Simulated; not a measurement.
# CoTe3Mo: one candidate of a structure search, part 2 of 3

Aim: relax a trial structure of CoTe3Mo and see where it ends.

DFT PBE, scalar-relativistic, plane waves, PAW. The steps go on from the part before.

### Step 3. Coarse relaxation

Input file input.yaml:

```yaml
crystal:
  lattice:
    - [3.61325248, 2.08611229, 3.44817174]
    - [-3.61325248, 2.08611229, 3.44817174]
    - [0.0, -4.17222459, 3.44817174]
  atoms:
    - { symbol: Co, position: [0.5, 0.5, 0.5], spin: 3.0 }
    - { symbol: Te, position: [0.5, 0.5, 0.0] }
    - { symbol: Te, position: [0.0, 0.5, 0.5] }
    - { symbol: Te, position: [0.5, 0.0, 0.5] }
    - { symbol: Mo, position: [0.0, 0.0, 0.0] }
basis:
  ecutwfc: 420
kpoints:
  mp_grid: { grid: [3, 3, 3] }
hamiltonian:
  xc: pbe
scf:
  occupations: { method: gaussian, width: 0.1 }
  lower_state_search: "off"
output:
  forces: true
  stress: true
  eigenvalues: true
  populations: true
magnetization:
  spin_polarized: true
relax:
  adjacent_minimum: "off"
  f_tol: 0.04
  max_steps: 70
  cell: { stress_tol: 0.4 }
```

Started as:

```
> dft run input.yaml --threads 1 --pin off --max-ram 2560MiB --backend cpu --events-out ev --progress --plain --runs-dir out
```

The log of the run:

```text
Warning: RAYON_NUM_THREADS=1 ignored (pool sized by the plan → 1); use --threads N
Engine: dft, aarch64-unknown-linux-gnu
Pseudopotentials: kind: paw
Pseudopotential: Co, paw, valence charge 17, recommended cutoff 420 eV (normal), Co.paw
Pseudopotential: Te, paw, valence charge 16, recommended cutoff 420 eV (normal), Te.paw
Pseudopotential: Mo, paw, valence charge 14, recommended cutoff 420 eV (normal), Mo.paw
Functional definition: PBE
  parameter kappa = 0.804
  parameter beta = 0.06672455060314922
  exchange = pbe_x(kappa = kappa, mu = beta*pi^2/3)
  correlation = pbe_c(beta = beta)
Crystal: 5 atoms, lattice volume = 155.947 Å³
Basis set: ecut = 420 eV, 3023 PW (Γ), exchange–correlation on 80×80×80 points (8 copies of the dense FFT grid, shifted against one another)
Bands: 50, of which v1, the nominal top of the filled ones, is band 40 counted from 1 (39 counted from 0)
Symmetry: 12 space group operations
Space group: R-3m (ITA 166), of the structure as read, at distance tolerance 5.4e-5 Å
Magnetic group: BNS 166.97 (UNI 1327), of the structure as read, at distance tolerance 5.4e-5 Å
k-points: 6 of 27
Non-local potential: Co, projectors of the file, l = 0: 3, l = 1: 2, l = 2: 3, l = 3: 1
Non-local potential: Te, projectors of the file, l = 0: 2, l = 1: 2, l = 2: 2, l = 3: 2
Non-local potential: Mo, projectors of the file, l = 0: 3, l = 1: 2, l = 2: 2, l = 3: 1
PAW form: soft (Blöchl's): semilocal exchange-correlation on the pseudo side does not see the compensation charge
PAW one-centre angular grid: Co, 590 points (default); XC on 64 Gauss nodes
PAW one-centre angular grid: Te, 590 points (default); XC on 64 Gauss nodes
PAW one-centre angular grid: Mo, 590 points (default); XC on 64 Gauss nodes
Initial density: superposition of atomic densities (chi_scale 0.1, normalization cell)
Starting moments: Σ|m| = 3 μB on 1 of 5 sites
Initial wavefunctions: pseudopotential atomic-orbital guess
Functional: x = pbe(κ = 0.804, μ = 0.2195149727645171), c = pbe(β = 0.06672455060314922)
SCF iter   1: F=—  HF=-31022.539244 eV  |F-HF|=—  |Δ(HF+E_count)|=         —  Δρ=1.97e-1 (↑5.55e-2 ↓1.97e-1)  dr2=1.37e2  dr2_m=1.33e1  M=0.109 μB ∫|m|=0.478 μB  β_m=0.30  ethr=3.10e-3  ⟨swp⟩=7.3  Hψ=2363  notcnv=0
preconditioner: auto → Resta (q_TF=auto, 2.436 Å⁻¹)  ε∞=6.8  [insulator: Δε(μ)=0.175 eV  Ē_g=7.117 eV  σ=0.100 eV  W_gap=0.67  n_scr=32 (ndim 8)  ℏωp=17.1 eV  f_vac=0.008  D(μ)=2.47/eV (n_scr^D=12)  ε∞_Penn≈6.8]
spin=Collinear: Resta preconditioning applied to the charge; magnetization (m = ρ↑ − ρ↓) channel mixes plain (no charge-response kernel on spin).
SCF iter   2: F=—  HF=-31041.439833 eV  |F-HF|=—  |Δ(HF+E_count)|=    1.89e1  Δρ=3.73e-1 (↑3.73e-1 ↓1.92e-1)  dr2=6.05e2  dr2_m=1.30e1  M=0.340 μB ∫|m|=0.772 μB  β_m=0.30  ethr=3.10e-3  ⟨swp⟩=4.1  Hψ=1534  notcnv=0  defer=27
preconditioner: auto → Kerker (q_TF=auto, 2.436 Å⁻¹)  [metal: Δε(μ)=0.024 eV  Ē_g=6.946 eV  σ=0.100 eV  W_gap=0.13  n_scr=32 (ndim 8)  ℏωp=17.1 eV  f_vac=0.006  D(μ)=4.96/eV (n_scr^D=32)]
spin=Collinear: Kerker preconditioning applied to the charge; magnetization (m = ρ↑ − ρ↓) channel mixes plain (no charge-response kernel on spin).
SCF iter   3: F=—  HF=-31016.026420 eV  |F-HF|=—  |Δ(HF+E_count)|=    2.54e1  Δρ=1.35e-1 (↑2.66e-2 ↓1.35e-1)  dr2=2.23e1  dr2_m=9.06e0  M=0.600 μB ∫|m|=0.922 μB  β_m=0.30  ethr=3.10e-3  ⟨swp⟩=3.2  Hψ=1451  notcnv=0  defer=44
SCF iter   4: F=—  HF=-31015.093790 eV  |F-HF|=—  |Δ(HF+E_count)|=   9.33e-1  Δρ=5.62e-2 (↑4.07e-2 ↓5.62e-2)  dr2=2.32e0  dr2_m=3.18e0  M=1.470 μB ∫|m|=1.907 μB  β_m=0.30  ethr=3.10e-3  ⟨swp⟩=2.2  Hψ=858  notcnv=0  defer=41
SCF iter   5: F=—  HF=-31017.355409 eV  |F-HF|=—  |Δ(HF+E_count)|=    2.26e0  Δρ=1.36e-1 (↑5.35e-2 ↓1.36e-1)  dr2=7.38e1  dr2_m=7.99e0  M=0.472 μB ∫|m|=1.062 μB  β_m=0.30  ethr=2.94e-3  ⟨swp⟩=3.1  Hψ=952  notcnv=0  defer=43
SCF iter   6: F=—  HF=-31018.064459 eV  |F-HF|=—  |Δ(HF+E_count)|=   7.09e-1  Δρ=1.38e-1 (↑7.45e-2 ↓1.38e-1)  dr2=1.03e2  dr2_m=1.58e0  M=3.294 μB ∫|m|=4.423 μB  β_m=0.30  ethr=2.94e-3  ⟨swp⟩=3.2  Hψ=943  notcnv=0  defer=31
SCF iter   7: F=—  HF=-31014.826304 eV  |F-HF|=—  |Δ(HF+E_count)|=    3.24e0  Δρ=7.34e-2 (↑4.30e-2 ↓7.34e-2)  dr2=5.66e0  dr2_m=4.51e0  M=0.729 μB ∫|m|=2.455 μB  β_m=0.30  ethr=2.94e-3  ⟨swp⟩=2.8  Hψ=894  notcnv=0  defer=31
SCF iter   8: F=—  HF=-31015.248495 eV  |F-HF|=—  |Δ(HF+E_count)|=   4.22e-1  Δρ=5.75e-2 (↑4.91e-2 ↓5.75e-2)  dr2=2.68e1  dr2_m=1.06e-1  M=2.279 μB ∫|m|=4.347 μB  β_m=0.30  ethr=2.94e-3  ⟨swp⟩=1.8  Hψ=730  notcnv=0  defer=30
SCF iter   9: F=—  HF=-31014.920461 eV  |F-HF|=—  |Δ(HF+E_count)|=   3.28e-1  Δρ=7.51e-2 (↑4.50e-2 ↓7.51e-2)  dr2=4.18e0  dr2_m=4.86e0  M=-0.222 μB ∫|m|=3.729 μB  β_m=0.30  ethr=2.94e-3  ⟨swp⟩=2.1  Hψ=635  notcnv=0  defer=28
SCF iter  10: F=—  HF=-31015.157648 eV  |F-HF|=—  |Δ(HF+E_count)|=   2.37e-1  Δρ=4.21e-2 (↑4.21e-2 ↓2.50e-2)  dr2=5.22e0  dr2_m=9.21e-1  M=0.666 μB ∫|m|=5.177 μB  β_m=0.30  ethr=2.94e-3  ⟨swp⟩=1.4  Hψ=687  notcnv=0  defer=29
SCF iter  11: F=—  HF=-31015.341110 eV  |F-HF|=—  |Δ(HF+E_count)|=   1.83e-1  Δρ=5.67e-2 (↑4.48e-2 ↓5.67e-2)  dr2=5.68e-1  dr2_m=3.64e0  M=-0.886 μB ∫|m|=5.487 μB  β_m=0.30  ethr=2.94e-3  ⟨swp⟩=1.2  Hψ=600  notcnv=0  defer=28
SCF iter  12: F=—  HF=-31015.876270 eV  |F-HF|=—  |Δ(HF+E_count)|=   5.35e-1  Δρ=6.73e-2 (↑3.52e-2 ↓6.73e-2)  dr2=2.66e0  dr2_m=3.59e0  M=-1.493 μB ∫|m|=5.555 μB  β_m=0.30  ethr=7.20e-4  ⟨swp⟩=1.9  Hψ=665  notcnv=0  defer=34
SCF iter  13: F=—  HF=-31016.183542 eV  |F-HF|=—  |Δ(HF+E_count)|=   3.07e-1  Δρ=3.81e-2 (↑3.39e-2 ↓3.81e-2)  dr2=9.23e-2  dr2_m=1.84e0  M=-1.398 μB ∫|m|=6.461 μB  β_m=0.30  ethr=7.20e-4  ⟨swp⟩=1.9  Hψ=704  notcnv=0  defer=35
SCF iter  14: F=—  HF=-31016.438466 eV  |F-HF|=—  |Δ(HF+E_count)|=   2.55e-1  Δρ=3.69e-2 (↑2.59e-2 ↓3.69e-2)  dr2=3.21e-1  dr2_m=1.39e0  M=-1.585 μB ∫|m|=6.489 μB  β_m=0.30  ethr=1.17e-4  ⟨swp⟩=1.8  Hψ=678  notcnv=0  defer=35
Mixer restart at iter 14: flushing history
spin-set hold released at iteration 14 (the charge has settled, or the pull on large starting moments outlasts its swing): the magnetisation degrees of freedom join the quasi-Newton model from the next iteration; the mixer history was flushed
SCF iter  15: F=—  HF=-31016.634884 eV  |F-HF|=—  |Δ(HF+E_count)|=   1.96e-1  Δρ=2.56e-2 (↑2.56e-2 ↓1.57e-2)  dr2=1.33e0  dr2_m=2.98e-1  M=-1.341 μB ∫|m|=7.058 μB  β_m=0.34  ethr=1.17e-4  ⟨swp⟩=2.0  Hψ=1127  notcnv=0  defer=35
SCF iter  16: F=—  HF=-31017.118319 eV  |F-HF|=—  |Δ(HF+E_count)|=   4.83e-1  Δρ=8.91e-2 (↑9.00e-3 ↓8.91e-2)  dr2=1.17e1  dr2_m=3.02e0  M=-2.164 μB ∫|m|=5.784 μB  β_m=0.03  ethr=1.17e-4  ⟨swp⟩=2.7  Hψ=1288  notcnv=0  defer=35  recentre
SCF iter  17: F=—  HF=-31016.659754 eV  |F-HF|=—  |Δ(HF+E_count)|=   4.59e-1  Δρ=1.93e-2 (↑1.93e-2 ↓1.75e-2)  dr2=2.51e-2  dr2_m=4.75e-1  M=-1.584 μB ∫|m|=6.808 μB  β_m=0.09  ethr=1.17e-4  ⟨swp⟩=2.3  Hψ=1155  notcnv=0  defer=35
SCF iter  18: F=—  HF=-31016.822975 eV  |F-HF|=—  |Δ(HF+E_count)|=   1.63e-1  Δρ=1.06e-2 (↑9.30e-3 ↓1.06e-2)  dr2=2.79e-2  dr2_m=1.40e-1  M=-1.752 μB ∫|m|=6.891 μB  β_m=0.26  ethr=3.18e-5  ⟨swp⟩=2.1  Hψ=1218  notcnv=0  defer=35
SCF iter  19: F=—  HF=-31016.866398 eV  |F-HF|=—  |Δ(HF+E_count)|=   4.34e-2  Δρ=2.70e-3 (↑2.63e-3 ↓2.70e-3)  dr2=9.70e-3  dr2_m=6.83e-3  M=-1.795 μB ∫|m|=7.014 μB  β_m=0.63  ethr=3.18e-5  ⟨swp⟩=2.0  Hψ=1099  notcnv=0  defer=35
SCF iter  20: F=—  HF=-31016.877020 eV  |F-HF|=—  |Δ(HF+E_count)|=   1.06e-2  Δρ=6.56e-3 (↑6.91e-4 ↓6.56e-3)  dr2=8.42e-2  dr2_m=1.36e-2  M=-1.828 μB ∫|m|=6.930 μB  β_m=0.69  ethr=1.23e-5  ⟨swp⟩=2.0  Hψ=1158  notcnv=0  defer=35  recentre
SCF iter  21: F=—  HF=-31016.881198 eV  |F-HF|=—  |Δ(HF+E_count)|=   4.18e-3  Δρ=5.30e-3 (↑1.46e-3 ↓5.30e-3)  dr2=6.02e-2  dr2_m=5.93e-3  M=-1.741 μB ∫|m|=7.073 μB  β_m=0.85  ethr=1.23e-5  ⟨swp⟩=2.0  Hψ=1027  notcnv=0  defer=35
SCF iter  22: F=—  HF=-31016.883815 eV  |F-HF|=—  |Δ(HF+E_count)|=   2.62e-3  Δρ=1.84e-3 (↑4.10e-4 ↓1.84e-3)  dr2=3.63e-3  dr2_m=1.00e-3  M=-1.818 μB ∫|m|=7.011 μB  β_m=0.76  ethr=1.23e-5  ⟨swp⟩=2.0  Hψ=1084  notcnv=0  defer=36
SCF iter  23: F=—  HF=-31016.884417 eV  |F-HF|=—  |Δ(HF+E_count)|=   6.02e-4  Δρ=2.86e-3 (↑8.28e-4 ↓2.86e-3)  dr2=1.60e-2  dr2_m=1.83e-3  M=-1.840 μB ∫|m|=6.973 μB  β_m=0.88  ethr=4.59e-6  ⟨swp⟩=2.1  Hψ=888  notcnv=0  defer=36  recentre
SCF iter  24: F=—  HF=-31016.883986 eV  |F-HF|=—  |Δ(HF+E_count)|=   4.32e-4  Δρ=1.00e-3 (↑1.11e-4 ↓1.00e-3)  dr2=1.47e-3  dr2_m=3.38e-4  M=-1.821 μB ∫|m|=6.982 μB  β_m=0.94  ethr=4.59e-6  ⟨swp⟩=2.0  Hψ=651  notcnv=0  defer=36
SCF iter  25: F=—  HF=-31016.884115 eV  |F-HF|=—  |Δ(HF+E_count)|=   1.29e-4  Δρ=3.38e-4 (↑3.62e-5 ↓3.38e-4)  dr2=1.94e-4  dr2_m=4.33e-5  M=-1.820 μB ∫|m|=6.984 μB  β_m=0.85  ethr=1.86e-6  ⟨swp⟩=2.0  Hψ=649  notcnv=0  defer=36
SCF iter  26: F=—  HF=-31016.884124 eV  |F-HF|=—  |Δ(HF+E_count)|=   9.50e-6  Δρ=3.77e-4 (↑6.66e-5 ↓3.77e-4)  dr2=3.24e-4  dr2_m=3.50e-5  M=-1.821 μB ∫|m|=6.984 μB  β_m=0.86  ethr=2.46e-7  ⟨swp⟩=1.4  Hψ=569  notcnv=0  defer=36
SCF iter  27: F=—  HF=-31016.884120 eV  |F-HF|=—  |Δ(HF+E_count)|=   3.73e-6  Δρ=1.68e-4 (↑5.95e-5 ↓1.68e-4)  dr2=7.24e-5  dr2_m=4.42e-6  M=-1.822 μB ∫|m|=6.980 μB  β_m=0.83  ethr=2.46e-7  ⟨swp⟩=1.0  Hψ=562  notcnv=0  defer=36
SCF iter  28: F=—  HF=-31016.884108 eV  |F-HF|=—  |Δ(HF+E_count)|=   1.25e-5  Δρ=2.76e-4 (↑4.79e-5 ↓2.76e-4)  dr2=1.56e-4  dr2_m=1.91e-5  M=-1.826 μB ∫|m|=6.974 μB  β_m=0.83  ethr=9.17e-8  ⟨swp⟩=2.0  Hψ=628  notcnv=0  defer=36
SCF iter  29: F=—  HF=-31016.884104 eV  |F-HF|=—  |Δ(HF+E_count)|=   4.16e-6  Δρ=3.31e-5 (↑4.57e-6 ↓3.31e-5)  dr2=1.61e-6  dr2_m=4.80e-7  M=-1.824 μB ∫|m|=6.977 μB  β_m=0.85  ethr=9.17e-8  ⟨swp⟩=1.8  Hψ=574  notcnv=0  defer=36
SCF iter  30: F=-31016.884104 eV  HF=-31016.884104 eV  |F-HF|=2.63e-9  |Δ(HF+E_count)|=   7.10e-8  Δρ=1.74e-6 (↑1.74e-6 ↓1.28e-6)  dr2=1.26e-8  dr2_m=6.60e-10  M=-1.824 μB ∫|m|=6.978 μB  ethr=1.27e-10  ⟨swp⟩=11.6  Hψ=2725  notcnv=0
SCF 1 converged in 30 iterations: F = -31016.884104 eV  dr2 = 1.26e-8
relax step   1: F+E_penalty+E_count = -31016.88410384 eV  Δ(F+E_penalty+E_count) = +0.000e0 eV  max|allowed force component| = 2.138e-28 eV/Å  Δτ_max = 0.0000 Å  P = -7.175 GPa  Ω = 155.947 Å³  (30 SCF iters, dr2 threshold 1.00e-7 eV, accepted)
[... 24 lines left out ...]
relax step   2: F+E_penalty+E_count = -31017.59883899 eV  Δ(F+E_penalty+E_count) = -7.147e-1 eV  max|allowed force component| = 6.473e-28 eV/Å  Δτ_max = 0.0000 Å  P = -4.110 GPa  Ω = 137.985 Å³  energy of the carried Pulay correction = +3.786e-3 eV  (14 SCF iters, dr2 threshold 5.00e-7 eV, accepted)
[... 19 lines left out ...]
relax step   3: F+E_penalty+E_count = -31017.80217122 eV  Δ(F+E_penalty+E_count) = -2.033e-1 eV  max|allowed force component| = 2.093e-28 eV/Å  Δτ_max = 0.0000 Å  P = +1.341 GPa  Ω = 123.446 Å³  energy of the carried Pulay correction = +7.218e-3 eV  (14 SCF iters, dr2 threshold 5.00e-7 eV, accepted)
[... 16 lines left out ...]
relax step   4: F+E_penalty+E_count = -31017.82864493 eV  Δ(F+E_penalty+E_count) = -2.647e-2 eV  max|allowed force component| = 1.069e-28 eV/Å  Δτ_max = 0.0000 Å  P = +0.207 GPa  Ω = 126.102 Å³  energy of the carried Pulay correction = +6.580e-3 eV  (10 SCF iters, dr2 threshold 5.00e-7 eV, accepted)
[... 23 lines left out ...]
relax step   5: F+E_penalty+E_count = -31017.84477808 eV  Δ(F+E_penalty+E_count) = -1.613e-2 eV  max|allowed force component| = 4.363e-28 eV/Å  Δτ_max = 0.0000 Å  P = +0.059 GPa  Ω = 127.440 Å³  energy of the carried Pulay correction = +6.285e-3 eV  (15 SCF iters, dr2 threshold 5.00e-7 eV, accepted)
[... 16 lines left out ...]
relax step   6: F+E_penalty+E_count = -31017.84016429 eV  Δ(F+E_penalty+E_count) = +4.614e-3 eV  max|allowed force component| = 1.388e-28 eV/Å  Δτ_max = 0.0000 Å  P = +0.046 GPa  Ω = 127.440 Å³  stress off target by 5.83e-2 GPa  SCF on the basis re-selected at this cell (its energy is not comparable with the rows above)  (10 SCF iters)
basis re-selected at this cell: Δ(F+E_penalty+E_count) = +4.614e-3 eV, ΔP = -0.012 GPa vs the last step (what re-selecting the basis moved, of the pressure what is left beyond the Pulay correction that the steps carried, after the strain that the cell walked since its last selection, with what the two solves' SCF thresholds leave and, on support functions, any second-order correction that the steps lacked; it is no measure of the basis error at this ecutwfc). The dense FFT grid was sized anew with the basis: this SCF ran on 36×36×36 points, the steps before it on 40×40×40, so part of this shift can come from that change (see relax.cell in the input reference). This SCF's stress stands 5.83e-2 GPa from its target on what of the cell is left free (relax.cell.stress_tol is 4.00e-1 GPa) and its largest allowed force component is 1.39e-28 eV/Å (relax.f_tol is 4.00e-2 eV/Å): within both
SCF converged after 10 iterations
Magnetization: -2.9469 μB (38.0266 up, 40.9734 down)
Absolute magnetization: 5.0597 μB (∫|ρ↑−ρ↓|, with the PAW one-centre terms)
Spin contamination: 0.9425 ħ² per cell (⟨S²⟩ above its minimum at these occupations)
Per-site moments (μB) at R_I (Å): [(0.48287750802180657, 1.060715332582824), (0.09894399902519566, 1.0607153325828242), (0.0989439990251959, 1.060715332582824), (0.09894399902519625, 1.060715332582824), (-3.361142460724215, 1.3262217296074033)]
Free energy (F): -31017.840164 eV
Harris-Foulkes:  -31017.840164 eV  (|F-HF|=2.36e-10)
Internal energy: -31017.814773 eV  (E = F + TS)
E sigma→0 (E₀):  -31017.827468 eV
Entropy (-TS):   -0.025392 eV (-5.078 meV/atom)
Fermi energy:    11.559801 eV
--- Per-component energies (eV) ---
  E_band       = -1213.501910
  E_kinetic    = 1437.752286
  E_local      = -9124.955402  (includes V_loc(G=0)·N_el)
  E_nonlocal   = -318.036870
  E_hartree    = 4660.852258
  E_xc         = -712.151002
  E_vxc        = -742.275915  (∫ρ·V_xc dr)
  E_paw        = -18712.738731  (= ΣΔE_a)
  E_vpaw       = -1787.691116  (= ΣTr[D̂ρ^β])
  E_aug_tail   = -0.000368  (compensation charges beyond the density's cutoff)
  E_ewald      = -8248.536944
  E_smearing   = -0.025392  (= −TS)
  E_closure    = 0.000000  (closes the sum)
  Σ components = -31017.840164   (vs F -31017.840164, Δ=0.00e0)
--- Forces (eV/Å), atoms counted from 1 ---
  atom   1  Co     0.00000000     0.00000000     0.00000000
  atom   2  Te    -0.00000000    -0.00000000    -0.00000000
  atom   3  Te     0.00000000     0.00000000    -0.00000000
  atom   4  Te     0.00000000    -0.00000000    -0.00000000
  atom   5  Mo     0.00000000    -0.00000000     0.00000000
  max |Σ_I F_I| component: 5.42e-29 eV/Å
--- Stress (GPa, compression-positive) ---
        0.040414      -0.000000      -0.000000
       -0.000000       0.040414      -0.000000
       -0.000000      -0.000000       0.058286
  P = ⅓ Tr σ = 0.0464 GPa (0.464 kbar)
--- Band table (eV; the first three rows and the last of 12) ---
  k-point 0 ↑: bands = ["-83.0170", "-48.2101", "-46.5064", "-46.2929", "-46.2929", "-25.9613", "-25.9528", "-25.9528", "-25.9135", "-25.9135", "-25.8913", "-25.8861", "-25.8663", "-25.8663", "-25.8232", "-25.8232", "-25.8220", "-25.8130", "-25.8013", "-25.8013", "-22.2785", "-22.2785", "-21.9540", "-2.2332", "0.8448", "0.8448", "5.1235", "6.6968", "6.6968", "9.2913", "9.2913", "9.4578", "9.6026", "10.0164", "10.0164", "10.5121", "10.5121", "11.7566", "11.9368", "12.3463", "12.3463", "12.3799", "12.5104", "12.5104", "13.0993", "13.0993", "13.8423", "17.5150", "17.6315", "17.6315"]
[... 3 lines left out ...]
--- Relaxed structure (5 steps of the walk, 5 accepted, 1 SCFs on fresh bases) ---
  F+E_penalty+E_count = -31017.84016429 eV   max|allowed force component| = 1.388e-28 eV/Å   (the final SCF, on the basis selected at the relaxed cell)
  cell:  # Å, volume = 127.4402 Å³
    - [3.2150829808664323, 1.85622902274997, 3.5590289462964715]
    - [-3.2150829808664323, 1.85622902274997, 3.5590289462964715]
    - [2.816064470099403e-33, -3.7124580506606883, 3.559028943604858]
  atoms:
    - { symbol: Co, position: [0.5000000000000001, 0.5000000000000001, 0.5] }
    - { symbol: Te, position: [0.5, 0.5, 0.0] }
    - { symbol: Te, position: [5.551115123125783e-17, 0.5, 0.5] }
    - { symbol: Te, position: [0.5, 5.551115123125783e-17, 0.5] }
    - { symbol: Mo, position: [4.758223481124698e-34, -4.254228775123326e-34, 2.40039535061053e-34] }
--- Löwdin populations: 5 sites ---
  site symbol       q [e]    m [muB]
     0     Co     16.7531     0.4674
     1     Te     16.0239     0.2150
     2     Te     16.0239     0.2150
     3     Te     16.0239     0.2150
     4     Mo     13.7167    -4.0071
  spilling = 0.005802 (of n_electrons = 79.000000)
```

Run time: 60 s. Hardware: 1 thread of Arm Neoverse V1, shared host; peak memory 0.48 GiB.

Relaxation path:

| step | E - E(step 1) (eV/cell) | largest force component (eV/Å) | pressure (GPa) | volume (Å³) |
| --- | --- | --- | --- | --- |
| 1 | 0.0000 | 0.0000 | -7.17 | 155.95 |
| 2 | -0.7147 | 0.0000 | -4.11 | 137.99 |
| 3 | -0.9181 | 0.0000 | 1.34 | 123.45 |
| 4 | -0.9445 | 0.0000 | 0.21 | 126.10 |
| 5 | -0.9607 | 0.0000 | 0.06 | 127.44 |
| 6 | -0.9561 | 0.0000 | 0.05 | 127.44 |

Step 1 is the start. Step 6 repeats the geometry before it on a plane-wave basis chosen anew for that cell, so its energy need not be comparable with the rows above.

Lengths and angles in the start's conventional setting:

|  | before | after | change |
| --- | --- | --- | --- |
| a (Å) | 7.227 | 6.430 | -11.0 % |
| b (Å) | 7.227 | 6.430 | -11.0 % |
| c (Å) | 10.345 | 10.677 | +3.2 % |
| volume (Å³/atom) | 31.19 | 25.49 | -18.3 % |
| shortest distance (Å) | 2.706 | 2.571 | -5.0 % |
| space group (0.01 Å) | R-3m | R-3m | same |

The run keeps the 12 symmetry operations of the start, so it could not have lowered the symmetry.

By site:

| atom | moment in the atom's sphere (μB) | Löwdin electrons |
| --- | --- | --- |
| Co1 | 0.48 | 16.75 |
| Te2 | 0.10 | 16.02 |
| Te3 | 0.10 | 16.02 |
| Te4 | 0.10 | 16.02 |
| Mo5 | -3.36 | 13.72 |

The Löwdin counts miss 0.46 of the 79 electrons, which the atomic orbitals do not span, so they are no charges.

### Step 4. Coarse relaxation, continued

The end of the coarse run is made exact in the group found at a tolerance of 0.06 Å and reduced to its primitive cell.

Input file input.yaml:

```yaml
crystal:
  lattice:
    - [3.2150829809, 1.8562290245, 3.5590289454]
    - [-3.2150829809, 1.8562290245, 3.5590289454]
    - [0.0, -3.7124580489, 3.5590289454]
  atoms:
    - { symbol: Co, position: [0.5, 0.5, 0.5], spin: 0.53 }
    - { symbol: Te, position: [0.5, 0.5, 0.0] }
    - { symbol: Te, position: [0.0, 0.5, 0.5] }
    - { symbol: Te, position: [0.5, 0.0, 0.5] }
    - { symbol: Mo, position: [0.0, 0.0, 0.0], spin: -3.7 }
basis:
  ecutwfc: 420
kpoints:
  mp_grid: { grid: [6, 6, 6] }
hamiltonian:
  xc: pbe
scf:
  occupations: { method: gaussian, width: 0.1 }
  lower_state_search: "off"
output:
  forces: true
  stress: true
  eigenvalues: true
  populations: true
magnetization:
  spin_polarized: true
relax:
  adjacent_minimum: "off"
  f_tol: 0.04
  max_steps: 70
  cell: { stress_tol: 0.4 }
```

Started as:

```
> dft run input.yaml --threads 1 --pin off --max-ram 2560MiB --backend cpu --events-out ev --progress --plain --runs-dir out
```

The log of the run, shortened:

```text
[...]
relax step   5: F+E_penalty+E_count = -31017.81524533 eV  Δ(F+E_penalty+E_count) = -5.385e-4 eV  max|allowed force component| = 3.224e-28 eV/Å  Δτ_max = 0.0000 Å  P = +0.035 GPa  Ω = 129.511 Å³  stress off target by 4.56e-2 GPa  SCF on the basis re-selected at this cell (its energy is not [...]
SCF converged after 7 iterations
Magnetization: -2.6965 μB (38.1518 up, 40.8482 down)
[...]
    - { symbol: Te, position: [1.1102230246251565e-16, 0.5, 0.5] }
    - { symbol: Te, position: [0.5, 1.1102230246251565e-16, 0.5] }
    - { symbol: Mo, position: [-2.1960957911545127e-34, -2.605432699872289e-34, -2.206223669026222e-34] }
--- Löwdin populations: 5 sites ---
  site symbol       q [e]    m [muB]
     0     Co     16.6883     0.9970
     1     Te     16.0469     0.1216
     2     Te     16.0469     0.1216
     3     Te     16.0469     0.1216
     4     Mo     13.7183    -4.0128
  spilling = 0.005732 (of n_electrons = 79.000000)
```

Wall time 3 min (1 thread of Arm Neoverse V1, shared host); peak memory 0.61 GiB.

Site by site:

| atom | moment in the atom's sphere (μB) | Löwdin electrons |
| --- | --- | --- |
| Co1 | 1.00 | 16.69 |
| Te2 | 0.06 | 16.05 |
| Te3 | 0.06 | 16.05 |
| Te4 | 0.06 | 16.05 |
| Mo5 | -3.35 | 13.72 |

The Löwdin counts miss 0.45 of the 79 electrons, which the atomic orbitals do not span, so they are no charges.

[end of part 2 of 3]
